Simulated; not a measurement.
# MoPd: how the settings move a single-point run

Aim: see which settings change the result for MoPd, by how much, and at what cost.

Program: an electronic-structure code. Level of theory: reference: DFT, PBE, PAW with the program's default frozen-core files, scalar-relativistic. These are calculated values, not measurements.

**1. The structure to begin with**

Symmetry: R-3m, No. 166, trigonal system. Conventional cell: a = 2.775 Å, b = 2.775 Å, c = 13.934 Å, α = 90.00°, β = 90.00°, γ = 120.00°. Mo (site symmetry -3m) is surrounded by 6 Mo at 2.78 Å and 6 Pd at 2.82 Å. Pd (site symmetry -3m) has 6 Pd at 2.78 Å and 6 Mo at 2.82 Å as nearest neighbours.

Coordinates:

```
CELL_PARAMETERS angstrom
1.38767 0.80117 4.64477
-1.38767 0.80117 4.64477
0.00000 -1.60234 4.64477
ATOMIC_POSITIONS crystal
Mo 0.00000 0.00000 0.00000
Pd 0.50000 0.50000 0.50000
```

**2. The reference run**

File input.yaml:

```yaml
crystal:
  lattice:
    - [1.3876679665, 0.801170474, 4.6447711807]
    - [-1.3876679665, 0.801170474, 4.6447711807]
    - [0.0, -1.602340948, 4.6447711807]
  atoms:
    - { symbol: Mo, position: [0.0, 0.0, 0.0], spin: 1.5 }
    - { symbol: Pd, position: [0.5, 0.5, 0.5], spin: 0.6 }
magnetization:
  spin_polarized: true
kpoints:
  mp_grid: { grid: [12, 12, 12] }
scf:
  occupations: { method: fermi_dirac, width: 0.05 }
  lower_state_search: "off"
hamiltonian:
  xc: pbe
  pseudopotentials: { kind: paw }
output:
  forces: true
  stress: true
  eigenvalues: true
  populations: true
  dos: { projected: true, de: 0.1, e_range: [-8, 5] }
  write_density: true
  write_potential: true
  elf: true
  volumetric_format: npy
```

Started as:

```bash
dft run input.yaml --threads 1 --pin off --max-ram 3072MiB --backend cpu --events-out ev --progress --plain --runs-dir out
```

**3. Changed: lower_state_search light**

Changes to input.yaml since step 2:

```diff
@@ -14,3 +14,3 @@
   occupations: { method: fermi_dirac, width: 0.05 }
-  lower_state_search: "off"
+  lower_state_search: light
 hamiltonian:
@@ -22,7 +22 @@
   eigenvalues: true
-  populations: true
-  dos: { projected: true, de: 0.1, e_range: [-8, 5] }
-  write_density: true
-  write_potential: true
-  elf: true
-  volumetric_format: npy
```

**Question.** What will these runs give? Wanted: for each run, ending; energy change; pressure; gap; force.

As calculated:

```
                        run     ending  energy change  pressure (GPa)  gap (eV)  force (eV/Å)  cycles  time
                  reference  converged              0            -1.5      0.00          0.00      14  30 s
1: lower_state_search light  converged   0.0 meV/atom            -1.5      0.00          0.00      13  20 s
```

Times don't compare one to one where runs were asked for different outputs or read a saved state (see the inputs); cycles may leave out searches for a lower state.

Residual by cycle in the longest SCF loop of each run; runs are numbered as in the table. The quantity is the density residual dr2, in eV.

```
cycle  reference    run 1
    1       44.8     28.2
    2        1.8     3.33
    3      0.921    0.465
    5     0.0192   9.2e-4
    6    0.00486   2.6e-4
    7     4.3e-4   4.2e-5
    8     0.0123   4.7e-6
    9     4.6e-5   7.9e-7
   10     2.9e-6   4.4e-7
   12     1.3e-8   3.1e-9
   13     3.6e-9  4.3e-10
   14    2.8e-11        -
```

What this shows: The changed input (search for lower states) leaves the energy the same to the digits printed.

Cost: of two timed runs behind this (inputs of 2 atoms), the shorter needed 20 s of wall time and the longer 30 s, on one thread of Arm Neoverse V1. The hosts were shared, so the times are rough. The program was a development build.
